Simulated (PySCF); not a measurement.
# C₂H₁₁AlO₂Si: runs on many settings, part 2 of 2

PySCF 2.14.0. Atoms count from 0. The steps go on from the part before.

**6. J couplings: PBE0/MINI in acetone**

Job settings and geometry (Å):

```
{"job": {"kind": "j", "xc": "PBE0", "basis": "MINI", "solvent": "acetone", "grid": 4}, "charge": 0, "multiplicity": 1}
C     -0.844448     1.406622     0.417308
O     -1.055844     0.061378     0.047941
C     -2.412518    -0.309889    -0.024077
Al     0.146977    -1.346976    -0.381344
O      1.643508    -0.582739    -0.176343
Si     3.123876     0.050013    -0.005218
H     -1.305887     2.083845    -0.307949
H     -1.255075     1.603211     1.412387
H      0.233221     1.556694     0.427881
H     -2.900649    -0.189800     0.946943
H     -2.420980    -1.360127    -0.311547
H     -2.938723     0.282104    -0.777999
H     -0.315594    -1.612533    -1.844546
H     -0.279990    -2.359364     0.722515
H      4.053894    -0.700849    -0.846578
H      3.478059    -0.027709     1.414102
H      3.043176     1.458150    -0.424462
```

Level: PBE0/MINI indirect spin-spin coupling, non-relativistic, IEF-PCM acetone.

Standard output:

```text
coarse grid: 14416 points
cycle   1  E = -759.7875553130  dE =  5.212e-01  |g| = 6.650e-01  |ddm| = 5.510e+00
cycle   2  E = -759.3305686255  dE =  4.570e-01  |g| = 1.552e+00  |ddm| = 3.602e+00
cycle   3  E = -759.9610967598  dE = -6.305e-01  |g| = 1.307e-01  |ddm| = 2.351e+00
cycle   4  E = -759.9650641716  dE = -3.967e-03  |g| = 5.302e-02  |ddm| = 2.164e-01
cycle   5  E = -759.9659485429  dE = -8.844e-04  |g| = 2.430e-03  |ddm| = 9.091e-02
cycle   6  E = -759.9659506659  dE = -2.123e-06  |g| = 1.019e-03  |ddm| = 6.811e-03
final grid: 344136 points
cycle   7  E = -760.0124678036  dE = -1.077e-05  |g| = 3.904e-03  |ddm| = 1.943e-02
cycle   8  E = -760.0124697453  dE = -1.942e-06  |g| = 3.206e-03  |ddm| = 1.173e-02
cycle   9  E = -760.0124729655  dE = -3.220e-06  |g| = 3.517e-04  |ddm| = 5.177e-03
cycle  10  E = -760.0124730046  dE = -3.910e-08  |g| = 6.692e-05  |ddm| = 7.185e-04
cycle  11  E = -760.0124730059  dE = -1.257e-09  |g| = 2.888e-05  |ddm| = 1.573e-04
cycle  12  E = -760.0124730062  dE = -2.642e-10  |g| = 5.201e-06  |ddm| = 5.879e-05
converged SCF energy = -760.0124730062

Indirect spin-spin couplings (Hz)
  i      j    bonds     total        FC       PSO       DSO        SD
  0 C    1 O    1      6.448     6.720    -0.107    -0.166         -
  0 C    2 C    2     -1.278    -1.041    -0.198    -0.039         -
  0 C    3 Al   2     -0.593    -0.539    -0.005    -0.049         -
  0 C    4 O    3     -0.193    -0.214     0.042    -0.020         -
  0 C    6 H    1     77.849    77.178    -0.340     1.010         -
  0 C    7 H    1     77.818    77.147    -0.339     1.010         -
  0 C    8 H    1     76.491    75.662    -0.234     1.063         -
  0 C    9 H    3      0.296     0.387    -0.055    -0.036         -
  0 C   10 H    3      4.220     4.811    -0.010    -0.581         -
  0 C   11 H    3      0.275     0.369    -0.054    -0.039         -
  0 C   12 H    3     -0.056     0.217    -0.017    -0.255         -
  0 C   13 H    3      0.001     0.281    -0.017    -0.263         -
  0 C   14 H    5     -0.340    -0.142     0.010    -0.208         -
  1 O    2 C    1      6.503     6.807    -0.139    -0.164         -
  1 O    5 Si   3     -0.364    -0.340    -0.006    -0.013    -0.004
  1 O    6 H    2     -0.914    -0.564    -0.365     0.015         -
  1 O    7 H    2     -0.943    -0.590    -0.367     0.014         -
  1 O    8 H    2     -4.814    -4.030    -0.704    -0.080         -
  1 O    9 H    2     -1.072    -0.716    -0.378     0.022         -
  1 O   10 H    2     -5.910    -5.165    -0.686    -0.059         -
  1 O   11 H    2     -1.076    -0.720    -0.378     0.022         -
  1 O   12 H    2     -9.765    -9.615    -0.083    -0.067         -
  1 O   13 H    2     -9.903    -9.748    -0.087    -0.068         -
  1 O   14 H    4     -1.483    -1.551    -0.047     0.115         -
  1 O   15 H    4      0.157     0.161    -0.046     0.042         -
  1 O   16 H    4     -0.581    -0.520    -0.055    -0.007         -
  2 C    3 Al   2      0.242     0.168     0.082    -0.009         -
  2 C    4 O    3     -0.469    -0.568     0.061     0.038         -
  2 C    6 H    3      0.338     0.418    -0.048    -0.032         -
  2 C    7 H    3      0.314     0.399    -0.048    -0.037         -
  2 C    8 H    3      4.118     4.681     0.001    -0.564         -
  2 C    9 H    1     77.813    77.121    -0.321     1.013         -
  2 C   10 H    1     77.148    76.328    -0.220     1.040         -
  2 C   11 H    1     77.822    77.132    -0.323     1.013         -
  2 C   12 H    3      0.828     0.791    -0.029     0.066         -
  2 C   13 H    3      0.966     0.922    -0.029     0.073         -
  2 C   14 H    5     -0.212     0.001     0.005    -0.218         -
  2 C   15 H    5     -0.173     0.004     0.002    -0.179         -
  2 C   16 H    5     -0.163     0.003     0.001    -0.167         -
  3 Al   5 Si   2      0.746     1.679    -0.759     0.078    -0.252
  3 Al   6 H    3      0.170     0.433     0.025    -0.289         -
  3 Al   7 H    3      0.168     0.433     0.024    -0.289         -
  3 Al   8 H    3     -0.504    -0.445    -0.123     0.063         -
  3 Al   9 H    3      0.641     0.804     0.091    -0.254         -
  3 Al  10 H    3     -2.147    -2.492     0.021     0.324         -
  3 Al  11 H    3      0.624     0.783     0.090    -0.249         -
  3 Al  12 H    1    158.723   158.952    -0.824     0.595         -
  3 Al  13 H    1    158.270   158.492    -0.818     0.596         -
  3 Al  14 H    3      0.366     0.742    -0.161    -0.215         -
  3 Al  15 H    3     -0.175     0.194    -0.136    -0.233         -
  3 Al  16 H    3      0.141     0.520    -0.127    -0.251         -
  4 O    5 Si   1     -9.215    -1.957    -7.345     0.065     0.022
  4 O    8 H    4     -0.303    -0.149     0.140    -0.295         -
  4 O   10 H    4     -0.346    -0.447    -0.035     0.136         -
  4 O   12 H    2     -6.871    -7.103     0.147     0.085         -
  4 O   13 H    2     -6.901    -7.134     0.149     0.083         -
  4 O   14 H    2     -5.122    -5.055    -0.166     0.099         -
  4 O   15 H    2     -6.495    -6.376    -0.205     0.085         -
  4 O   16 H    2     -6.849    -6.708    -0.215     0.074         -
  5 Si   8 H    5      0.274     0.303     0.113    -0.172     0.030
  5 Si   9 H    5      0.153    -0.010     0.012     0.154    -0.004
  5 Si  10 H    5      0.371     0.183     0.025     0.175    -0.013
  5 Si  11 H    5      0.154    -0.010     0.011     0.156    -0.004
  5 Si  12 H    3     -0.938    -1.153     0.050     0.193    -0.027
  5 Si  13 H    3     -0.924    -1.138     0.049     0.192    -0.027
  5 Si  14 H    1   -120.121  -120.574     0.971    -0.368    -0.151
  5 Si  15 H    1   -118.410  -118.831     0.949    -0.372    -0.156
  5 Si  16 H    1   -116.872  -117.264     0.914    -0.375    -0.147
  6 H    7 H    2     -7.363    -6.008     0.494    -1.849         -
  6 H    8 H    2     -8.607    -7.381     0.483    -1.708         -
  6 H   10 H    4     -1.628    -0.240     0.316    -1.704         -
  6 H   11 H    4      1.313     0.272    -0.278     1.319         -
  6 H   12 H    4     -0.603    -0.186     0.046    -0.463         -
  6 H   13 H    4     -1.053     0.170     0.206    -1.429         -
  6 H   14 H    6     -0.666     0.029     0.080    -0.775         -
  6 H   15 H    6     -0.541     0.005     0.091    -0.636         -
  6 H   16 H    6      0.176     0.011    -0.012     0.177         -
  7 H    8 H    2     -8.606    -7.385     0.482    -1.704         -
  7 H    9 H    4      1.314     0.276    -0.277     1.315         -
  7 H   10 H    4     -1.622    -0.239     0.314    -1.697         -
  7 H   12 H    4     -1.063     0.159     0.207    -1.429         -
  7 H   13 H    4     -0.621    -0.185     0.048    -0.484         -
  7 H   14 H    6     -0.817     0.022     0.101    -0.941         -
  8 H    9 H    4     -1.560    -0.222     0.306    -1.644         -
  8 H   10 H    4     -1.089     0.537     0.326    -1.953         -
  8 H   11 H    4     -1.552    -0.221     0.304    -1.635         -
  8 H   12 H    4     -0.504     0.189     0.030    -0.724         -
  8 H   13 H    4     -0.551     0.182     0.035    -0.769         -
  8 H   14 H    6     -0.533     0.223     0.027    -0.783         -
  8 H   15 H    6      0.481     0.028    -0.101     0.554         -
  8 H   16 H    6      1.717     0.070    -0.246     1.893         -
  9 H   10 H    2     -8.727    -7.429     0.505    -1.803         -
  9 H   11 H    2     -7.434    -6.040     0.513    -1.907         -
  9 H   12 H    4     -1.248    -0.256     0.224    -1.216         -
  9 H   14 H    6     -0.711     0.003     0.094    -0.808         -
  9 H   15 H    6     -0.376     0.004     0.052    -0.433         -
  9 H   16 H    6     -0.516    -0.010     0.092    -0.598         -
 10 H   11 H    2     -8.709    -7.414     0.505    -1.800         -
 10 H   12 H    4      1.146    -0.142    -0.222     1.509         -
 10 H   13 H    4      1.169    -0.200    -0.232     1.602         -
 10 H   14 H    6     -0.627    -0.011     0.054    -0.670         -
 10 H   15 H    6     -0.591     0.002     0.062    -0.655         -
 10 H   16 H    6     -0.636    -0.002     0.079    -0.713         -
 11 H   13 H    4     -1.228    -0.253     0.222    -1.197         -
 11 H   14 H    6     -0.614     0.009     0.078    -0.701         -
 11 H   15 H    6     -0.649    -0.007     0.101    -0.743         -
 11 H   16 H    6     -0.356    -0.005     0.061    -0.412         -
 12 H   13 H    2     21.076    22.511    -0.033    -1.401         -
 12 H   14 H    4     -0.213     0.102    -0.005    -0.310         -
 12 H   15 H    4      0.768     1.898     0.076    -1.206         -
 12 H   16 H    4     -1.046    -0.495     0.016    -0.567         -
 13 H   14 H    4     -1.043    -0.340     0.033    -0.736         -
 13 H   15 H    4      0.283     0.491    -0.017    -0.190         -
 13 H   16 H    4      0.339     1.410     0.071    -1.142         -
 14 H   15 H    2      7.910     9.731     0.061    -1.882         -
 14 H   16 H    2      6.701     8.422     0.056    -1.777         -
 15 H   16 H    2      7.571     9.163     0.047    -1.638         -
```

Wall time 19 s (1 thread of Arm Neoverse N1, shared host); peak memory 0.61 GiB.

This basis has no tight s functions, so the Fermi-contact terms are rough.

Beyond four bonds or across contacts, the largest of 1 Hz or more: H8–H16 1.7 Hz.

Couplings of 1 Hz or more over one to four bonds, nine at most for each number, with means over like pairs (isotopes 27Al, 13C, 1H, 17O, 29Si):

| pair | bonds | J (Hz) | Fermi contact (Hz) |
| --- | --- | --- | --- |
| Al3–H12 | 1 | 158.5 | 158.7 |
| Si5–H14 | 1 | -118.5 | -118.9 |
| C0–H6 | 1 | 77.5 | 76.8 |
| O4–Si5 | 1 | -9.2 | -2.0 |
| C0–O1 | 1 | 6.5 | 6.8 |
| H12–H13 | 2 | 21.1 | 22.5 |
| O1–H12 | 2 | -9.8 | -9.7 |
| H6–H7 | 2 | -8.2 | -6.9 |
| H14–H15 | 2 | 7.4 | 9.1 |
| O4–H12 | 2 | -6.9 | -7.1 |
| O4–H14 | 2 | -6.2 | -6.0 |
| O1–H6 | 2 | -2.5 | -2.0 |
| C0–C2 | 2 | -1.3 | -1.0 |
| C0–H9 | 3 | 1.6 | 1.8 |

Means hide unlike values in this fixed geometry: O1–H6 from -5.9 to -0.9 Hz. They hold only if the pairs exchange fast.

The spin-dipole term was solved for some atoms only; pairs without it lack that part.

The response was solved for the nuclei of C, H, Si alone, so couplings that need other nuclei can be missing.

Quadrupole couplings from the field gradients of the same density:

| atom | isotope | eQq/h (MHz) | η |
| --- | --- | --- | --- |
| O1 | 17O | 16.0 | 0.77 |
| Al3 | 27Al | 11.9 | 0.28 |
| O4 | 17O | -10.7 | 0.15 |

Joined with the shifts from before (PBE0/6-311+G(2d,p), unscaled), the couplings predict the line list below for 600 MHz. Couplings to quadrupolar nuclei are left out.

1H NMR δ 5.61 (s, 3H), 4.12 (br, 2H), 3.76 (s, 6H).

**7. Summary of results**

This closing draws on all 2 parts.

```
                                                                    quantity                                              value
13C shifts against TMS (PBE0/6-311+G(2d,p), means over atoms taken as alike)                                           58.0 ppm
 1H shifts against TMS (PBE0/6-311+G(2d,p), means over atoms taken as alike)                               5.61, 4.12, 3.76 ppm
                                 17O shifts against H2O (PBE0/6-311+G(2d,p))                                     29.7, -4.8 ppm
                                29Si shifts against TMS (PBE0/6-311+G(2d,p))                                          -49.0 ppm
                                       shieldings of Al (PBE0/6-311+G(2d,p))                                      Al3 448.7 ppm
  potential on the surface of density 0.002 e/bohr³, 1st and 99th percentile                                 -1.18 V and 1.53 V
                                             lowest singlet (PW91/def2-SVPD)                        5.12 eV (242 nm), f = 0.010
                                    brightest single state of those computed                       state 12, 6.67 eV, f = 0.041
                                   largest coupling of the table (PBE0/MINI)  1J(Al,H) Al3–H12, 158.5 Hz (mean over like pairs)
                                               property runs in this session    5, of which 2 failed and 1 gave unsound results
```

In words: A minimal basis gives no usable values, so read them as a test of settings alone. The first singlet state (HOMO→LUMO 1.00) lies at 5.12 eV and is weak; of the 12 states computed, the strongest absorption comes from state 12 at 6.67 eV (the last computed, so partners may be missing). At PW91/def2-SVPD, states above −ε(HOMO) (5.82 eV) lie where TDDFT describes them poorly and they hang on the basis; the brightest is among them. Of the pairs tabulated at PBE0/MINI, Al3–H12 (mean over like pairs) couples most strongly (158.5 Hz; Fermi contact 158.7 Hz). Couplings across rotatable bonds belong to this one conformer; where others are populated, the observed values are averages. Couplings from bases without tight functions are rough.
